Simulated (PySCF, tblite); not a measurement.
**C₃H₁₀AlBrN₂: geometry, infrared bands and NMR shifts**

What infrared bands and NMR shifts should C₃H₁₀AlBrN₂ (`C=CC[NH][Al@H-]([NH3+])[Br]`) show?

Programs: tblite 0.8.0 and PySCF 2.14.0, with density-fitted response routines of our own. Each step states its level of theory. These are calculated values for one molecule in the gas phase, unless marked as measured. Atoms are numbered from 0 throughout.

### Step 1. The starting structure

17 atoms, charge 0, multiplicity 1; geometry from: force field or distance geometry start.

Bonds of the start (Å): C0–C1 1.33, C1–C2 1.52, C2–N3 1.41, N3–Al4 1.89, Al4–N5 1.92, Al4–Br6 2.36, C0–H7 1.08, C0–H8 1.10, C1–H9 1.09, C2–H10 1.09, C2–H11 1.10, N3–H12 1.05, Al4–H13 1.61, N5–H14 1.04, N5–H15 1.02, N5–H16 1.06.

### Step 2. Optimising the geometry with GFN2-xTB

Job settings and geometry (Å):

```
{"job": {"kind": "relax", "xc": "GFN2-xTB", "basis": "xTB"}, "charge": 0, "multiplicity": 1}
C     -2.860000     0.981900     0.266500
C     -2.300200    -0.160200    -0.121200
C     -0.825500    -0.075200    -0.472100
N     -0.162200    -0.939000     0.418600
Al     1.714600    -1.036500     0.209100
N      2.503800     0.689200    -0.052800
Br     2.415400    -2.545900    -1.469000
H     -3.898700     1.066700     0.558400
H     -2.289100     1.919100     0.304600
H     -2.842500    -1.102100    -0.151200
H     -0.540700     0.977900    -0.426800
H     -0.772300    -0.393500    -1.525600
H     -0.393500    -0.771300     1.433100
H      2.321900    -1.587600     1.591600
H      1.748300     1.339300    -0.349600
H      3.224000     0.647400    -0.777800
H      2.949700     1.001900     0.853400
```

On the command line:

```console
OMP_NUM_THREADS=1 python probes_run.py task.json out
```

The driver reads the jobs from task.json and runs them one after another.

What it wrote:

```text
step      E/eV     max force
  0    -613.64323    3.545
  1    -614.05937    2.492
  2    -614.28656    1.398
  3    -614.38527    1.132
  4    -614.45062    0.669
  5    -614.48326    0.646
  6    -614.51063    0.469
  7    -614.53088    0.356
  8    -614.54282    0.236
  9    -614.55071    0.226
 10    -614.55895    0.207
 11    -614.56827    0.253
 12    -614.57775    0.333
 13    -614.58621    0.328
 14    -614.59375    0.236
 15    -614.60014    0.212
 16    -614.60425    0.156
 17    -614.60625    0.100
 18    -614.60736    0.075
 19    -614.60839    0.073
 20    -614.60962    0.100
 21    -614.61089    0.100
 22    -614.61202    0.108
 23    -614.61304    0.108
 24    -614.61406    0.088
 25    -614.61501    0.099
 26    -614.61578    0.070
 27    -614.61648    0.081
 28    -614.61742    0.106
 29    -614.61894    0.174
 30    -614.62126    0.213
 31    -614.62415    0.183
 32    -614.62715    0.145
 33    -614.62997    0.132
 34    -614.63237    0.133
 35    -614.63422    0.120
 36    -614.63555    0.096
 37    -614.63669    0.078
 38    -614.63798    0.090
 39    -614.63949    0.123
 40    -614.64129    0.120
 41    -614.64359    0.137
 42    -614.64678    0.159
 43    -614.65133    0.201
 44    -614.65701    0.222
 45    -614.66232    0.221
 46    -614.66190    0.332
 47    -614.67158    0.205
 48    -614.67660    0.201
 49    -614.68856    0.206
 50    -614.69452    0.262
 51    -614.69924    0.150
 52    -614.70542    0.164
 53    -614.70942    0.169
 54    -614.71174    0.133
 55    -614.71431    0.110
 56    -614.71807    0.125
 57    -614.72111    0.115
 58    -614.72478    0.125
 59    -614.72792    0.133
 60    -614.73088    0.135
 61    -614.73328    0.152
 62    -614.73541    0.153
 63    -614.73801    0.174
 64    -614.74157    0.153
 65    -614.74436    0.112
 66    -614.74609    0.105
 67    -614.74797    0.137
 68    -614.75011    0.130
 69    -614.75278    0.124
 70    -614.75503    0.131
 71    -614.75717    0.103
 72    -614.75890    0.099
 73    -614.76087    0.079
 74    -614.76234    0.090
 75    -614.76362    0.096
 76    -614.76469    0.075
 77    -614.76568    0.105
 78    -614.76654    0.069
 79    -614.76734    0.109
 80    -614.76807    0.075
 81    -614.76877    0.079
 82    -614.76940    0.064
 83    -614.76986    0.044
 84    -614.77016    0.038
 85    -614.77044    0.039
 86    -614.77085    0.059
 87    -614.77142    0.059
 88    -614.77210    0.063
 89    -614.77268    0.055
 90    -614.77310    0.061
 91    -614.77344    0.052
 92    -614.77387    0.057
 93    -614.77431    0.047
 94    -614.77467    0.029
 95    -614.77483    0.027
 96    -614.77505    0.030
 97    -614.77524    0.033
 98    -614.77547    0.041
 99    -614.77575    0.046
100    -614.77613    0.046
101    -614.77659    0.056
102    -614.77707    0.050
103    -614.77748    0.064
104    -614.77775    0.048
105    -614.77791    0.029
106    -614.77800    0.021
107    -614.77807    0.024
108    -614.77816    0.030
109    -614.77829    0.030
110    -614.77843    0.036
111    -614.77853    0.025
112    -614.77859    0.016
113    -614.77864    0.017
114    -614.77871    0.021
115    -614.77880    0.030
116    -614.77888    0.016
117    -614.77892    0.016
118    -614.77896    0.017
119    -614.77903    0.030
120    -614.77916    0.049
121    -614.77933    0.049
122    -614.77950    0.034
123    -614.77965    0.030
124    -614.77983    0.034
125    -614.78008    0.044
126    -614.78039    0.047
127    -614.78072    0.043
128    -614.78105    0.039
129    -614.78143    0.040
130    -614.78190    0.057
131    -614.78243    0.056
132    -614.78288    0.085
133    -614.78317    0.062
134    -614.78343    0.044
135    -614.78366    0.047
136    -614.78391    0.052
137    -614.78439    0.065
138    -614.78499    0.067
139    -614.78560    0.065
140    -614.78603    0.047
141    -614.78626    0.039
142    -614.78639    0.027
143    -614.78650    0.026
144    -614.78660    0.027
145    -614.78672    0.030
146    -614.78686    0.029
147    -614.78700    0.024
148    -614.78712    0.022
149    -614.78723    0.022
150    -614.78732    0.019
151    -614.78740    0.016
152    -614.78747    0.016
153    -614.78751    0.019
154    -614.78756    0.021
155    -614.78764    0.029
156    -614.78776    0.030
157    -614.78787    0.023
158    -614.78799    0.029
159    -614.78815    0.031
160    -614.78842    0.040
161    -614.78878    0.049
162    -614.78915    0.042
163    -614.78940    0.032
164    -614.78949    0.024
165    -614.78952    0.017
166    -614.78955    0.014
167    -614.78957    0.013
168    -614.78959    0.010
169    -614.78961    0.009
```

Along the way: (not every step is listed)

```
step  energy from step 0 (eV)  largest force (eV/Å)
   0                   0.0000                3.5450
   1                  -0.4161                2.4916
   2                  -0.6433                1.3984
   3                  -0.7420                1.1321
   4                  -0.8074                0.6689
   5                  -0.8400                0.6464
   6                  -0.8674                0.4688
   7                  -0.8877                0.3563
   8                  -0.8996                0.2359
  23                  -0.9698                0.1076
  38                  -0.9947                0.0900
  53                  -1.0662                0.1692
  68                  -1.1069                0.1299
  83                  -1.1266                0.0441
  98                  -1.1322                0.0407
 113                  -1.1354                0.0167
 128                  -1.1378                0.0386
 143                  -1.1433                0.0258
 158                  -1.1448                0.0291
 164                  -1.1463                0.0240
 165                  -1.1463                0.0172
 166                  -1.1463                0.0139
 167                  -1.1463                0.0132
 168                  -1.1464                0.0105
 169                  -1.1464                0.0091
```

Close pairs (by a distance rule), those that changed most:

```
   bond  before (Å)  after (Å)  change (Å)
 Al4–N5       1.916      2.103      +0.187
 N3–Al4       1.891      1.795      -0.096
Al4–Br6       2.363      2.271      -0.093
Al4–H13       1.607      1.534      -0.073
  C2–N3       1.407      1.463      +0.056
 N5–H16       1.057      1.016      -0.041
 N3–H12       1.054      1.015      -0.039
  C0–H8       1.098      1.078      -0.020
```

The next job starts from the end point, and lists it.

### Step 3. Harmonic vibrations with GFN2-xTB

Job settings and geometry (Å):

```
{"job": {"kind": "ir", "xc": "GFN2-xTB", "basis": "xTB"}, "charge": 0, "multiplicity": 1}
C     -3.341095     0.445397     0.454572
C     -2.258482    -0.194472     0.055539
C     -1.078601     0.451277    -0.606708
N      0.136512     0.292838     0.191679
Al     1.411292    -0.967945     0.101729
N      3.170291     0.183749     0.133112
Br     1.747148    -1.959452    -1.913318
H     -4.154108    -0.058566     0.949462
H     -3.465944     1.504101     0.291693
H     -2.140491    -1.256342     0.236404
H     -1.285339     1.514993    -0.785581
H     -0.904239    -0.032577    -1.574784
H      0.028452     0.815736     1.054915
H      1.693746    -1.861594     1.316736
H      3.191162     0.818194    -0.665963
H      3.987035    -0.421653     0.068951
H      3.255662     0.738347     0.980574
```

What it wrote:

```text
mode    cm-1     km/mol
  1      28.3      2.03
  2      41.2      4.10
  3      52.7      0.77
  4      79.7      0.95
  5      89.8      2.88
  6      98.2      7.24
  7     129.6     11.31
  8     213.1      6.55
  9     320.4      4.87
 10     334.9      4.61
 11     371.6     37.49
 12     387.1     40.28
 13     399.7      7.44
 14     436.2     19.54
 15     543.1     95.74
 16     564.8    245.30
 17     577.6    161.73
 18     651.9    154.73
 19     738.6    274.11
 20     892.5      7.80
 21     916.1      8.82
 22     943.0     20.62
 23    1019.3     19.54
 24    1091.5      9.46
 25    1105.5    107.57
 26    1180.3     15.23
 27    1233.7    295.34
 28    1269.4      0.50
 29    1307.8      3.53
 30    1343.5     33.14
 31    1415.5      1.59
 32    1466.8      1.50
 33    1482.0     49.10
 34    1485.4     47.38
 35    1715.6      9.17
 36    1836.1    290.23
 37    2884.3     76.54
 38    2916.5     37.92
 39    3040.8     46.77
 40    3092.4     30.28
 41    3118.7     52.50
 42    3338.1     34.88
 43    3353.8     14.60
 44    3365.5     34.30
 45    3394.5     21.69
```

Which atoms move in the most intense modes:

```
cm⁻¹  km/mol                                  atoms
 543    95.7                      H12 66 %, N3 24 %
 565   245.3                               H13 72 %
 578   161.7                               H13 54 %
 652   154.7    C1 24 %, H13 23 %, H7 15 %, H8 11 %
 739   274.1   Al4 35 %, N3 21 %, C2 11 %, H13 10 %
1106   107.6             N3 39 %, C2 34 %, H11 15 %
1234   295.3  H14 29 %, H15 29 %, H16 27 %, N5 16 %
1836   290.2                               H13 97 %
```

### Step 4. NMR shieldings: PBE0/pcSseg-1

Settings changed since step 3:

```diff
@@ -1,2 +1,2 @@
-{"job": {"kind": "ir", "xc": "GFN2-xTB", "basis": "xTB"}, "charge": 0, "multiplicity": 1}
+{"job": {"kind": "nmr", "xc": "PBE0", "basis": "pcSseg-1"}, "charge": 0, "multiplicity": 1}
 C     -3.341095     0.445397     0.454572
```

Level: GIAO PBE0/pcSseg-1 NMR shielding, non-relativistic, gas phase.

What it wrote:

```text
coarse grid: 64184 points
cycle   1  E = -3045.4582464825  dE = -7.121e-01  |g| = 8.357e-01  |ddm| = 3.630e+00
cycle   2  E = -3045.4339785128  dE =  2.427e-02  |g| = 7.057e-01  |ddm| = 1.047e+00
cycle   3  E = -3045.5204608478  dE = -8.648e-02  |g| = 2.590e-01  |ddm| = 7.717e-01
cycle   4  E = -3045.5341632567  dE = -1.370e-02  |g| = 4.931e-02  |ddm| = 2.259e-01
cycle   5  E = -3045.5346647154  dE = -5.015e-04  |g| = 1.665e-02  |ddm| = 4.913e-02
cycle   6  E = -3045.5347255773  dE = -6.086e-05  |g| = 5.096e-03  |ddm| = 1.464e-02
cycle   7  E = -3045.5347317969  dE = -6.220e-06  |g| = 1.093e-03  |ddm| = 4.567e-03
final grid: 134296 points
cycle   8  E = -3045.5346953892  dE =  2.783e-07  |g| = 1.619e-03  |ddm| = 2.857e-03
cycle   9  E = -3045.5346942476  dE =  1.142e-06  |g| = 2.659e-03  |ddm| = 3.169e-03
cycle  10  E = -3045.5346960368  dE = -1.789e-06  |g| = 1.865e-04  |ddm| = 2.019e-03
cycle  11  E = -3045.5346960450  dE = -8.189e-09  |g| = 2.389e-05  |ddm| = 1.527e-04
cycle  12  E = -3045.5346960451  dE = -1.019e-10  |g| = 7.316e-06  |ddm| = 2.256e-05
converged SCF energy = -3045.5346960451

GIAO shielding tensors (ppm)
atom      isotropic    diamagn.    paramagn.     s11        s22        s33       span
  0 C       71.045     252.720    -181.675    -36.707     89.873    159.967    196.674
  1 C       32.388     257.111    -224.723    -91.653     44.854    143.965    235.618
  2 C      133.989     241.638    -107.649    109.493    139.467    153.008     43.515
  3 N      215.828     323.787    -107.959    200.786    212.389    234.310     33.524
  4 Al     434.097     796.508    -362.412    380.436    449.796    472.058     91.622
  5 N      222.507     317.572     -95.065    218.132    222.916    226.473      8.341
  6 Br    2827.280    3127.299    -300.019   2712.312   2791.495   2978.033    265.721
  7 H       26.732      28.253      -1.521     23.789     25.504     30.902      7.113
  8 H       26.580      30.782      -4.202     23.150     25.899     30.692      7.541
  9 H       25.594      31.944      -6.350     21.623     25.261     29.898      8.275
 10 H       28.368      31.476      -3.107     23.227     27.524     34.354     11.126
 11 H       27.762      30.709      -2.947     22.616     29.965     30.705      8.089
 12 H       31.833      35.951      -4.118     23.634     31.683     40.182     16.549
 13 H       27.458      30.608      -3.150     23.868     24.772     33.734      9.865
 14 H       29.469      30.010      -0.541     24.315     26.800     37.292     12.977
 15 H       29.652      27.175       2.477     23.091     27.010     38.854     15.763
 16 H       29.880      29.947      -0.067     23.686     25.672     40.281     16.595
```

Wall time 58 s (1 thread of Arm Neoverse N1, shared host); peak memory 0.93 GiB.

Shifts follow as δ = σ(reference) − σ, with reference shieldings (ppm) from runs at the same level and on the same kind of geometry: 1H TMS 31.72, 13C TMS 186.9, 15N NH3 267.7, 27Al AlH4- 490.0, 79Br HBr 2622. The references are single molecules in the gas phase, so shifts against H2O, NH3, PH3, H3PO4 or CFCl3 are not on the usual liquid scales and can be off by tens of ppm. Shifts against hydride references such as AlH4− lie on their own scale. Atoms listed in one row are averaged.

```
        atoms                                     environment  σ (ppm)  δ (ppm)
           C1                                       alkene CH     32.4    154.5
           C0                            terminal =CH2 carbon     71.0    115.9
           C2                     allylic sp3 CH2 bonded to N    134.0     52.9
           H9                        hydrogen on an alkene CH    25.59     6.12
           H8              hydrogen on a terminal =CH2 carbon    26.58     5.14
           H7              hydrogen on a terminal =CH2 carbon    26.73     4.99
          H13      hydrogen on an aluminium bonded to Br, 2 N    27.46     4.26
          H11      hydrogen on an allylic sp3 CH2 bonded to N    27.76     3.95
          H10      hydrogen on an allylic sp3 CH2 bonded to N    28.37     3.35
H14, H15, H16  hydrogen on a donor nitrogen of a Lewis adduct    29.67     2.05
          H12          hydrogen on a nitrogen bonded to C, Al    31.83    -0.12
           N3                     nitrogen bonded to C, Al, H    215.8     51.9
           N5                donor nitrogen of a Lewis adduct    222.5     45.2
          Al4                  aluminium bonded to Br, 2 N, H    434.1     55.9
          Br6                            bromine bonded to Al     2827     -205
```

The run also stored atomic charges by several schemes (e):

```
atoms  Mulliken    IAO  Hirshfeld  ESP fit
   C0     -0.17  -0.34      -0.12    -0.54
   C1     -0.24  -0.13      -0.04    -0.14
   C2      0.04  -0.14      -0.03     0.22
   N3     -0.77  -0.73      -0.32    -0.84
  Al4      0.95   0.78       0.38     0.68
   N5     -0.48  -0.62      -0.16    -0.77
  Br6     -0.49  -0.37      -0.24    -0.33
```

Mayer bond orders: C0–C1 1.97, C1–C2 1.02, C2–N3 0.95, N3–Al4 0.91, Al4–N5 0.35, Al4–Br6 0.81.

### Step 5. Outcome

```
                                                              quantity                                                value
                             strongest single infrared mode (GFN2-xTB)                                1234 cm⁻¹, 295 km/mol
                                          zero-point energy (GFN2-xTB)                                        80.4 kcal/mol
                                13C shifts against TMS (PBE0/pcSseg-1)                               154.5, 115.9, 52.9 ppm
1H shifts against TMS (PBE0/pcSseg-1, means over atoms taken as alike)  6.12, 5.14, 4.99, 4.26, 3.95, 3.35, 2.05, -0.12 ppm
                                15N shifts against NH3 (PBE0/pcSseg-1)                                       51.9, 45.2 ppm
                             27Al shifts against AlH4- (PBE0/pcSseg-1)                                             55.9 ppm
                               79Br shifts against HBr (PBE0/pcSseg-1)                                             -205 ppm
```

The optimisation took 169 steps and gained 1.146 eV; among the close pairs (by a distance rule), Al4–N5 changed most, from 1.916 to 2.103 Å. No mode is imaginary among the 45: a minimum at this level. The strongest single mode, at 1234 cm⁻¹, moves mainly H14, H15 and H16. GFN2-xTB is a fitted tight-binding method: band positions and strengths are rough. Its intensities can rank the bands wrongly. C1 (alkene CH) lies farthest downfield among carbon, at 154.5 ppm; as expected for a trigonal carbon in a double bond. The most deshielded hydrogen is H9 (hydrogen on an alkene CH), at 6.12 ppm: attached to an sp2 carbon and in the plane of the double bond. At PBE0/pcSseg-1: The widest tensor belongs to Br6: span 266 ppm, with a paramagnetic part of -300 ppm. Spin-orbit coupling is left out, which matters for shieldings and couplings at and beside the heavy atoms.
